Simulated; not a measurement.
# AlCu3: properties of a relaxed candidate

The task, for AlCu3: see whether it has a gap, which orbitals make up the states near it and how charge is shared, tighten the relaxation, compute its phonons and fit an equation of state.

Computed with an electronic-structure code (DFT PBE, scalar-relativistic, plane waves, PAW, unless a step's input says otherwise).

1 further run of the same task is left out (it didn't finish). Runs told in other sessions of the task aren't counted.

## (1) The starting structure

It takes space group Pmmm (No. 47, orthorhombic). Conventional cell: a = 2.749 Å, b = 3.444 Å, c = 5.328 Å, α = 90.00°, β = 90.00°, γ = 90.00°. Al (site symmetry mmm) is surrounded by 10 Cu at 2.58 to 2.66 Å and 2 Al at 2.75 Å. Cu (site symmetry mm2) is surrounded by 8 Cu at 2.56 to 2.75 Å and 4 Al at 2.58 Å. Cu (site symmetry mmm) has 10 Cu at 2.56 to 2.75 Å and 2 Al at 2.66 Å in its first shell of neighbours.

As a file:

```cif
data_structure
_symmetry_space_group_name_H-M 'Pmmm'
_symmetry_Int_Tables_number 47
_cell_length_a 2.7485
_cell_length_b 3.4441
_cell_length_c 5.3279
_cell_angle_alpha 90.000
_cell_angle_beta 90.000
_cell_angle_gamma 90.000
_cell_volume 50.44
loop_
_atom_site_label
_atom_site_type_symbol
_atom_site_symmetry_multiplicity
_atom_site_Wyckoff_symbol
_atom_site_fract_x
_atom_site_fract_y
_atom_site_fract_z
_atom_site_occupancy
Al1 Al 1 f 0.50000 0.50000 0.00000 1
Cu1 Cu 2 q 0.00000 0.00000 0.74627 1
Cu2 Cu 1 h 0.50000 0.50000 0.50000 1
```

It is the end of an earlier relaxation with the same method, from a generated guess; it needn't be the stable form of this composition. At a tolerance of 0.05 Å it has space group Pmmm (No. 47); it has 12.61 Å³/atom, an uncorrected energy of -0.14 eV/atom over the elements.

## (2) Electronic structure at the relaxed geometry

Contents of input.yaml:

```yaml
crystal:
  lattice:
    - [2.7485479, 0.0, 0.0]
    - [0.0, 3.4441079, 0.0]
    - [0.0, 0.0, 5.3279018]
  atoms:
    - { symbol: Al, position: [0.5, 0.5, 0.0] }
    - { symbol: Cu, position: [0.0, 0.0, 0.746273] }
    - { symbol: Cu, position: [0.0, 0.0, 0.253727] }
    - { symbol: Cu, position: [0.5, 0.5, 0.5] }
basis:
  ecutwfc: 420
kpoints:
  mp_grid: { grid: [16, 14, 10] }
  band_path:
    path:
      - [[0.0, 0.0, 0.0], [0.5, 0.0, 0.0], [0.5, 0.5, 0.0], [0.0, 0.5, 0.0], [0.0, 0.0, 0.0], [0.0, 0.0, 0.5], [0.5, 0.0, 0.5], [0.5, 0.5, 0.5], [0.0, 0.5, 0.5], [0.0, 0.0, 0.5]]
      - [[0.5, 0.0, 0.0], [0.5, 0.0, 0.5]]
      - [[0.0, 0.5, 0.0], [0.0, 0.5, 0.5]]
      - [[0.5, 0.5, 0.0], [0.5, 0.5, 0.5]]
    npoints: 14
hamiltonian:
  xc: pbe
scf:
  occupations: { method: gaussian, width: 0.1 }
  n_extra_bands: 10
output:
  forces: true
  stress: true
  eigenvalues: true
  populations: true
  dos: { projected: true, de: 0.02, nscf_kmesh: { grid: [20, 17, 12] } }
  bader: true
  write_density: true
  write_potential: true
  elf: true
  volumetric_format: npy
```

Started as:

```bash
$ dft run input.yaml --threads 1 --pin off --max-ram 3072MiB --backend cpu --events-out ev --progress --plain --runs-dir out
```

Log (excerpt; [...] marks lines left out):

```text
Warning: RAYON_NUM_THREADS=1 ignored (pool sized by the plan → 1); use --threads N
scf.n_extra_bands = 10 over 30 filled bands (N_el = 60.0): the run solves 40 bands
[...]
Pseudopotentials: kind: paw
Pseudopotential: Al, paw, valence charge 3, recommended cutoff 420 eV (normal), Al.paw
Pseudopotential: Cu, paw, valence charge 19, recommended cutoff 420 eV (normal), Cu.paw
Functional definition: PBE
[...]
Crystal: 4 atoms, lattice volume = 50.435 Å³
Basis set: ecut = 420 eV, 999 PW (Γ), exchange–correlation on 40×48×72 points (8 copies of the dense FFT grid, shifted against one another)
Bands: 40, of which v1, the nominal top of the filled ones, is band 30 counted from 1 (29 counted from 0)
Symmetry: 8 space group operations
Space group: Pmmm (ITA 47), of the structure as read, at distance tolerance 3.7e-5 Å
k-points: 432 of 2240
[...]
SCF iter   1: F=—  HF=-20413.588466 eV  |F-HF|=—  |Δ(HF+E_count)|=         —  Δρ=5.47e-3  dr2=1.64e-2  ethr=1.77e-3  ⟨swp⟩=5.2  Hψ=64261  notcnv=0  defer=300
[...]
SCF iter   8: F=-20413.585999 eV  HF=-20413.585999 eV  |F-HF|=1.18e-8  |Δ(HF+E_count)|=   6.34e-8  Δρ=7.30e-6  dr2=2.18e-8  ethr=1.67e-10  ⟨swp⟩=11.2  Hψ=115395  notcnv=0
[...]
NSCF: frozen V_eff on 172 k-points
NSCF: frozen V_eff on 693 k-points
SCF converged after 8 iterations
Free energy (F): -20413.585999 eV
[...]
E sigma→0 (E₀):  -20413.583032 eV
Entropy (-TS):   -0.005934 eV (-1.483 meV/atom)
Fermi energy:    14.591692 eV
[...]
--- Forces (eV/Å), atoms counted from 1 ---
  atom   1  Al     0.00000000     0.00000000     0.00000000
  atom   2  Cu     0.00000000     0.00000000     0.00407298
  atom   3  Cu     0.00000000     0.00000000    -0.00407298
  atom   4  Cu    -0.00000000     0.00000000     0.00000000
[...]
--- Stress (GPa, compression-positive) ---
        0.002769       0.000000       0.000000
        0.000000      -0.029689       0.000000
        0.000000       0.000000      -0.026632
  P = ⅓ Tr σ = -0.0179 GPa (-0.179 kbar)
--- Band table (eV; the first three rows and the last of 432) ---
[...]
--- Löwdin populations: 4 sites ---
  site symbol       q [e]
     0     Al      3.7687
     1     Cu     18.5627
     2     Cu     18.5627
     3     Cu     18.6572
  spilling = 0.007476 (of n_electrons = 60.000000)
--- Bader charges: 4 sites ---
  site symbol  charge [e]  shift [e]
     0     Al      1.2725     0.0010
     1     Cu     -0.5454     0.0003
     2     Cu     -0.5454     0.0003
     3     Cu     -0.1816     0.0004
  estimated error of the sums over rays = 4.7e-4 e
```

Wall time 2.2 min (1 thread of Arm Neoverse V2, shared host); peak memory 1.1 GiB.

Per atom:

| atom | Löwdin electrons | Bader charge (e) | Bader volume (Å³) |
| --- | --- | --- | --- |
| Al1 | 3.77 | +1.27 | 8.8 |
| Cu2 | 18.56 | -0.55 | 14.3 |
| Cu3 | 18.56 | -0.55 | 14.3 |
| Cu4 | 18.66 | -0.18 | 12.9 |

The Löwdin counts miss 0.45 of the 60 electrons, which the atomic orbitals do not span, so they are no charges.

From bands.tsv, the levels nearest the Fermi level at the path's corners, in eV from the Fermi level:

```
point  band 28  band 29  band 30  band 31  band 32  band 33  band 34  band 35
    Γ    -2.16    -2.04    -1.39     1.23     5.14     7.45     8.21     8.64
    X    -1.80    -1.61    -0.89    -0.41     3.19     3.89     6.72     7.27
    S    -2.20    -2.04     0.37     1.18     3.61     3.79     4.14     4.27
    Y    -2.23    -2.18    -2.05    -1.85     1.57     1.62    11.36    11.39
    Γ    -2.16    -2.04    -1.39     1.23     5.14     7.45     8.21     8.64
    Z    -2.37    -2.02     2.87     3.02     3.10     3.72     5.10     8.51
    U    -2.07    -1.65    -1.18    -1.02     6.75     7.12     7.27     7.50
    R    -0.11    -0.09     0.11     0.26     0.54     0.93     2.70     3.30
    T    -2.12    -2.07    -2.06    -2.05     5.21     5.63     6.47     7.71
    Z    -2.37    -2.02     2.87     3.02     3.10     3.72     5.10     8.51
    X    -1.80    -1.61    -0.89    -0.41     3.19     3.89     6.72     7.27
    U    -2.07    -1.65    -1.18    -1.02     6.75     7.12     7.27     7.50
    Y    -2.23    -2.18    -2.05    -1.85     1.57     1.62    11.36    11.39
    T    -2.12    -2.07    -2.06    -2.05     5.21     5.63     6.47     7.71
    S    -2.20    -2.04     0.37     1.18     3.61     3.79     4.14     4.27
    R    -0.11    -0.09     0.11     0.26     0.54     0.93     2.70     3.30
```

Counts of states by energy window (eV from the Fermi level), total and by projection:

```
from  to  total  Al 3p  Cu 4s  Cu 3d
  -8  -7   0.66   0.19   0.23   0.06
  -7  -6   0.92   0.29   0.30   0.18
  -6  -5   1.67   0.34   0.38   0.77
  -5  -4   6.15   0.37   0.39   5.26
  -4  -3  11.14   0.35   0.15  10.50
  -3  -2  11.03   0.21   0.14  10.56
  -2  -1   2.17   0.33   0.24   1.45
  -1   0   1.35   0.39   0.25   0.46
   0   1   1.13   0.33   0.24   0.21
   1   2   0.89   0.27   0.18   0.12
   2   3   1.18   0.29   0.38   0.12
   3   4   1.30   0.32   0.39   0.09
   4   5   1.34   0.28   0.35   0.06
   5   6   1.44   0.24   0.36   0.04
```

Below -8 eV lie 25 or so more states.

Density in a lattice plane of the grid's cell (edges 2.75 and 5.33 Å, at 0.500 of the third edge), which holds Al and Cu.

Values in e/Å³, 12 rows by 6 columns:
```
 0.21  0.22  0.14  0.08  0.14  0.22
 0.18  0.19  0.21  0.21  0.21  0.19
 0.17  0.17  0.22  0.26  0.22  0.17
 0.16  0.20  0.38  0.66  0.38  0.20
 0.19  0.38  3.61 14.02  3.61  0.38
 0.23  0.62 11.88 63.59 11.88  0.62
 0.19  0.38  3.61 14.02  3.61  0.38
 0.16  0.20  0.38  0.66  0.38  0.20
 0.17  0.17  0.22  0.26  0.22  0.17
 0.18  0.19  0.21  0.21  0.21  0.19
 0.21  0.22  0.14  0.08  0.14  0.22
 0.23  0.22  0.09  0.04  0.09  0.22
```
Columns run along the first of these edges and rows up along the second, over one cell in 6 and 12 even steps from the bottom left corner. Atoms in the plane (fractional): Al at (0.50, 0.00), Cu at (0.50, 0.50).

ELF in the same plane.

Ten even steps from '0' (0.04) to '9' (0.92):
```
665200000256
555420002455
445544344554
334455555443
223344444332
222222122222
221111111112
211122322111
211136863111
211248984211
211136863111
211122322111
221111111112
222222122222
223344444332
334455555443
445544344554
555420002455
665200000256
665201210256
```
Columns run along the first of these edges and rows up along the second, over one cell in 12 and 20 even steps from the bottom left corner. Atoms in the plane (fractional): Al at (0.50, 0.00), Cu at (0.50, 0.50).

Both are smooth fields of the valence electrons: close to the nuclei they are not physical.

The highest ELF values outside the cores: 0.61 on the Al–Al line, 1.4 Å from Al; 0.56 on the Al–Cu line, 1.1 Å from Al.

## (3) A stricter relaxation, on the response runs' mesh and smearing

Contents of input.yaml:

```yaml
crystal:
  lattice:
    - [2.7485479, 0.0, 0.0]
    - [0.0, 3.4441079, 0.0]
    - [0.0, 0.0, 5.3279018]
  atoms:
    - { symbol: Al, position: [0.5, 0.5, 0.0] }
    - { symbol: Cu, position: [0.0, 0.0, 0.746273] }
    - { symbol: Cu, position: [0.0, 0.0, 0.253727] }
    - { symbol: Cu, position: [0.5, 0.5, 0.5] }
basis:
  ecutwfc: 420
kpoints:
  mp_grid: { grid: [16, 14, 10] }
hamiltonian:
  xc: pbe
scf:
  occupations: { method: fermi_dirac, width: 0.15 }
output:
  forces: true
  stress: true
  eigenvalues: true
relax:
  adjacent_minimum: "off"
  f_tol: 0.001
  max_steps: 60
  cell: { stress_tol: 0.01 }
```

Started as:

```bash
$ dft run input.yaml --threads 1 --pin off --max-ram 3072MiB --backend cpu --events-out ev --progress --plain --runs-dir out
```

Log (excerpt; [...] marks lines left out):

```text
Warning: RAYON_NUM_THREADS=1 ignored (pool sized by the plan → 1); use --threads N
[...]
[... 4 set-up lines as earlier in the session ...]
[...]
Crystal: 4 atoms, lattice volume = 50.435 Å³
Basis set: ecut = 420 eV, 999 PW (Γ), exchange–correlation on 40×48×72 points (8 copies of the dense FFT grid, shifted against one another)
Bands: 36, of which v1, the nominal top of the filled ones, is band 30 counted from 1 (29 counted from 0)
[... 2 set-up lines as earlier in the session ...]
k-points: 432 of 2240
[...]
SCF iter   1: F=—  HF=-20413.628714 eV  |F-HF|=—  |Δ(HF+E_count)|=         —  Δρ=5.18e-3  dr2=1.46e-2  ethr=1.77e-3  ⟨swp⟩=5.2  Hψ=52908  notcnv=0  defer=43
[...]
  atom   3  Cu    -0.00000000     0.00000000    -0.00000215
  atom   4  Cu    -0.00000000     0.00000000    -0.00000000
[...]
--- Stress (GPa, compression-positive) ---
        0.000765      -0.000000       0.000000
       -0.000000       0.001028       0.000000
        0.000000       0.000000      -0.001721
  P = ⅓ Tr σ = 0.0000 GPa (0.000 kbar)
--- Band table (eV; the first three rows and the last of 432) ---
[...]
--- Relaxed structure (6 steps of the walk, 6 accepted, 1 SCFs on fresh bases) ---
  F+E_penalty+E_count = -20413.62666255 eV   max|allowed force component| = 2.149e-6 eV/Å   (the final SCF, on the basis selected at the relaxed cell)
  cell:  # Å, volume = 50.4545 Å³
    - [2.7551427103630686, 0.0, 0.0]
    - [0.0, 3.4370955534390792, 0.0]
    - [0.0, 0.0, 5.327997941628994]
  atoms:
    - { symbol: Al, position: [0.49999999999999994, 0.5, 0.0] }
    - { symbol: Cu, position: [-5.474282507692617e-37, 0.0, 0.7463687651278921] }
    - { symbol: Cu, position: [-5.474282507692617e-37, 0.0, 0.2536312348721081] }
    - { symbol: Cu, position: [0.49999999999999994, 0.5, 0.5000000000000001] }
```

Run time: 4.4 min. Hardware: 1 thread of Arm Neoverse V2, shared host; peak memory 0.78 GiB.

The steps of the relaxation:

```
step  E - E(step 1) (eV/cell)  largest force component (eV/Å)  pressure (GPa)  volume (Å³)
   1                   0.0000                          0.0060            0.05        50.44
   2                   0.0000                          0.0033            0.02        50.45
   3                   0.0000                          0.0002            0.00        50.45
   4                   0.0000                          0.0002            0.00        50.46
   5                   0.0000                          0.0009           -0.01        50.46
   6                   0.0000                          0.0000            0.00        50.45
   7                   0.0000                          0.0000            0.00        50.45
```

Step 1 is the start. Step 7 repeats the geometry before it on a plane-wave basis chosen anew for that cell, so its energy need not be comparable with the rows above.

|  | before | after | change |
| --- | --- | --- | --- |
| a (Å) | 2.749 | 2.755 | +0.2 % |
| b (Å) | 3.444 | 3.437 | -0.2 % |
| c (Å) | 5.328 | 5.328 | 0.0 % |
| volume (Å³/atom) | 12.61 | 12.61 | 0.0 % |
| shortest distance (Å) | 2.564 | 2.564 | 0.0 % |
| space group (0.01 Å) | Pmmm | Pmmm | same |

The run keeps the 8 symmetry operations of the start, so it could not have lowered the symmetry.

## (4) Changing settings: mp_grid.grid [8, 7, 5], occupations.method cold, occupations.width 0.001

Contents of input.yaml:

```yaml
crystal:
  lattice:
    - [2.7551427104, 0.0, 0.0]
    - [0.0, 3.4370955534, 0.0]
    - [0.0, 0.0, 5.3279979416]
  atoms:
    - { symbol: Al, position: [0.5, 0.5, 0.0] }
    - { symbol: Cu, position: [0.0, 0.0, 0.7463687651] }
    - { symbol: Cu, position: [0.0, 0.0, 0.2536312349] }
    - { symbol: Cu, position: [0.5, 0.5, 0.5] }
basis:
  ecutwfc: 420
kpoints:
  mp_grid: { grid: [8, 7, 5] }
hamiltonian:
  xc: pbe
scf:
  occupations: { method: cold, width: 0.001 }
output:
  forces: true
  eigenvalues: true
  stress: true
```

Started as:

```bash
$ dft run input.yaml --threads 1 --pin off --max-ram 3072MiB --backend cpu --events-out ev --progress --plain --runs-dir out
```

Log (excerpt; [...] marks lines left out):

```text
Warning: RAYON_NUM_THREADS=1 ignored (pool sized by the plan → 1); use --threads N
[...]
[... 4 set-up lines as earlier in the session ...]
[...]
Crystal: 4 atoms, lattice volume = 50.454 Å³
Basis set: ecut = 420 eV, 999 PW (Γ), exchange–correlation on 40×48×72 points (8 copies of the dense FFT grid, shifted against one another)
Bands: 36, of which v1, the nominal top of the filled ones, is band 30 counted from 1 (29 counted from 0)
[... 2 set-up lines as earlier in the session ...]
k-points: 60 of 280
[...]
SCF iter   1: F=—  HF=-20413.576947 eV  |F-HF|=—  |Δ(HF+E_count)|=         —  Δρ=5.30e-3  dr2=1.25e-2  ethr=1.77e-3  ⟨swp⟩=5.7  Hψ=7740  notcnv=0
[...]
SCF converged after 6 iterations
Stability not checked: this state was not tested for a lower state beside it, because cold or Methfessel-Paxton smearing, or corrected tetrahedra, fill the levels in a way that the test cannot read (fill_not_monotonic; see scf.lower_state_search)
Free energy (F): -20413.575015 eV
[...]
E sigma→0 (E₀):  -20413.575013 eV
Entropy (-TS):   -0.000006 eV (-0.002 meV/atom)
Fermi energy:    14.558687 eV
[...]
--- Forces (eV/Å), atoms counted from 1 ---
  atom   1  Al     0.00000000     0.00000000     0.00000000
  atom   2  Cu     0.00000000     0.00000000     0.03849869
  atom   3  Cu     0.00000000     0.00000000    -0.03849869
  atom   4  Cu     0.00000000     0.00000000     0.00000000
[...]
--- Stress (GPa, compression-positive) ---
        1.764502       0.000000       0.000000
        0.000000      -1.297827       0.000000
        0.000000       0.000000      -0.073912
  P = ⅓ Tr σ = 0.1309 GPa (1.309 kbar)
--- Band table (eV; the first three rows and the last of 60) ---
[...]
```

It took 4.8 s on 1 thread of Arm Neoverse V2, shared host; peak memory 0.35 GiB.

| run | ending | energy change | pressure (GPa) | gap (eV) | force (eV/Å) | cycles | time |
| --- | --- | --- | --- | --- | --- | --- | --- |
| step 3 | converged | 0 | 0.0 | 0.00 | 0.00 | 45 | 4.4 min |
| variant | converged | +2.0 meV/atom (σ→0) | 0.1 | 0.00 | 0.04 | 6 | 4.8 s |

Changing the k-point mesh and smearing moves the energy by +2.0 meV/atom (σ→0 values), and the largest force goes from 0.00 to 0.04 eV/Å. More than one kind of setting changed, and this run alone doesn't tell their shares apart.

## (5) Linear response at Γ

Contents of input.yaml:

```yaml
crystal:
  lattice:
    - [2.7551427104, 0.0, 0.0]
    - [0.0, 3.4370955534, 0.0]
    - [0.0, 0.0, 5.3279979416]
  atoms:
    - { symbol: Al, position: [0.5, 0.5, 0.0] }
    - { symbol: Cu, position: [0.0, 0.0, 0.7463687651] }
    - { symbol: Cu, position: [0.0, 0.0, 0.2536312349] }
    - { symbol: Cu, position: [0.5, 0.5, 0.5] }
basis:
  ecutwfc: 420
kpoints:
  mp_grid: { grid: [16, 14, 10] }
hamiltonian:
  xc: pbe
scf:
  occupations: { method: fermi_dirac, width: 0.15 }
output:
  eigenvalues: true
phonons:
  method: dfpt
  eigenvectors: true
```

Started as:

```bash
$ dft run input.yaml --threads 1 --pin off --max-ram 3072MiB --backend cpu --events-out ev --progress --plain --runs-dir out
```

Log:

```text
Warning: RAYON_NUM_THREADS=1 ignored (pool sized by the plan → 1); use --threads N
zone centre: on kpoints.mp_grid the ground state, and the responses unless they are solved on pairs of k-points, stand on 432 of the mesh's 2240 k-points, reduced under 4 symmetry operations, with k and −k counted as one. Each operation leaves every solved displacement unchanged or reverses it
Engine: dft, aarch64-unknown-linux-gnu
[... 4 set-up lines as earlier in the session ...]
  parameter kappa = 0.804
  parameter beta = 0.06672455060314922
  exchange = pbe_x(kappa = kappa, mu = beta*pi^2/3)
  correlation = pbe_c(beta = beta)
Crystal: 4 atoms, lattice volume = 50.454 Å³
Basis set: ecut = 420 eV, 999 PW (Γ), exchange–correlation on 40×48×72 points (8 copies of the dense FFT grid, shifted against one another)
Bands: 36, of which v1, the nominal top of the filled ones, is band 30 counted from 1 (29 counted from 0)
[... 1 set-up line as earlier in the session ...]
k-points: 432 of 2240 (irreducible under 4 space group operations, time reversal used)
Non-local potential: Al, projectors of the file, l = 0: 2, l = 1: 2, l = 2: 1
Non-local potential: Cu, projectors of the file, l = 0: 3, l = 1: 2, l = 2: 3, l = 3: 1
PAW form: soft (Blöchl's): semilocal exchange-correlation on the pseudo side does not see the compensation charge
PAW one-centre angular grid: Al, 110 points (default); XC on 64 Gauss nodes
PAW one-centre angular grid: Cu, 590 points (default); XC on 64 Gauss nodes
Initial density: superposition of atomic densities (neutral atoms: chi_scale 0, normalization atom), corrected by the library's trained network
Initial wavefunctions: pseudopotential atomic-orbital guess
Functional: x = pbe(κ = 0.804, μ = 0.2195149727645171), c = pbe(β = 0.06672455060314922)
SCF iter   1: F=—  HF=-20413.628832 eV  |F-HF|=—  |Δ(HF+E_count)|=         —  Δρ=5.21e-3  dr2=1.48e-2  ethr=1.77e-3  ⟨swp⟩=5.2  Hψ=52964  notcnv=0  defer=43
preconditioner: auto → Kerker (q_TF=auto, 2.808 Å⁻¹)  [metal: Δε(μ)=0.010 eV  Ē_g=8.616 eV  σ=0.150 eV  W_gap=0.02  n_scr=16 (ndim 8)  ℏωp=31.4 eV  f_vac=0.000  D(μ)=1.17/eV (n_scr^D=4)]
SCF iter   2: F=—  HF=-20413.627380 eV  |F-HF|=—  |Δ(HF+E_count)|=   1.45e-3  Δρ=1.39e-3  dr2=2.61e-3  ethr=2.47e-5  ⟨swp⟩=2.3  Hψ=24443  notcnv=0  defer=31
SCF iter   3: F=—  HF=-20413.626921 eV  |F-HF|=—  |Δ(HF+E_count)|=   4.59e-4  Δρ=1.17e-3  dr2=1.49e-3  ethr=4.36e-6  ⟨swp⟩=1.5  Hψ=18984  notcnv=0  defer=31
SCF iter   4: F=—  HF=-20413.626675 eV  |F-HF|=—  |Δ(HF+E_count)|=   2.45e-4  Δρ=3.28e-4  dr2=9.39e-5  ethr=2.48e-6  ⟨swp⟩=1.7  Hψ=16602  notcnv=0  defer=31
SCF iter   5: F=—  HF=-20413.626664 eV  |F-HF|=—  |Δ(HF+E_count)|=   1.20e-5  Δρ=9.40e-5  dr2=4.34e-6  ethr=1.56e-7  ⟨swp⟩=2.0  Hψ=22437  notcnv=0  defer=31
SCF iter   6: F=—  HF=-20413.626663 eV  |F-HF|=—  |Δ(HF+E_count)|=   7.35e-7  Δρ=5.30e-5  dr2=1.22e-6  ethr=7.23e-9  ⟨swp⟩=2.0  Hψ=23128  notcnv=0  defer=31
SCF iter   7: F=—  HF=-20413.626663 eV  |F-HF|=—  |Δ(HF+E_count)|=   1.31e-7  Δρ=3.41e-5  dr2=4.20e-7  ethr=2.03e-9  ⟨swp⟩=2.2  Hψ=25190  notcnv=0  defer=31
SCF iter   8: F=—  HF=-20413.626663 eV  |F-HF|=—  |Δ(HF+E_count)|=   8.47e-8  Δρ=5.66e-6  dr2=1.44e-8  ethr=7.00e-10  ⟨swp⟩=2.0  Hψ=22294  notcnv=0  defer=31
SCF iter   9: F=—  HF=-20413.626663 eV  |F-HF|=—  |Δ(HF+E_count)|=   2.46e-9  Δρ=1.73e-6  dr2=1.74e-9  ethr=2.40e-11  ⟨swp⟩=2.0  Hψ=24567  notcnv=0  defer=31
SCF iter  10: F=—  HF=-20413.626663 eV  |F-HF|=—  |Δ(HF+E_count)|=  4.37e-10  Δρ=3.95e-7  dr2=9.20e-11  ethr=2.90e-12  ⟨swp⟩=2.1  Hψ=20700  notcnv=0  defer=31
SCF iter  11: F=-20413.626663 eV  HF=-20413.626663 eV  |F-HF|=1.46e-11  |Δ(HF+E_count)|=    0.00e0  Δρ=1.15e-7  dr2=7.26e-12  ethr=1.00e-12  ⟨swp⟩=4.7  Hψ=73120  notcnv=0
SCF 1 converged in 11 iterations: F = -20413.626663 eV  dr2 = 7.26e-12
DFPT response loops at Γ: preconditioner auto → Kerker (q_TF=auto, 2.808 Å⁻¹) (partly filled bands, converged f_vac=0.000); β = 1.00, the filter's whole step (`scf.mixing.beta` (0.50) is not read by the response loops under this deck's `scf.mixing.preconditioner`; to damp them name `kerker` or `kerker_dos`, under which they read `scf.mixing.beta`, and type it under 1.00, their step now; both keys bind the ground state too); Broyden in place of MSR1
the response loops of the zone centre start from zero, take more passes and end by a threshold: the memory limit or budget leaves too little room for the subspace of the ground state's own states beside the solves, or none could be made (phonons.method)
```

Wall time 18 min (1 thread of Arm Neoverse V2, shared host).

The run hit its time limit, so its numbers aren't used.

[end of part 1 of 2]
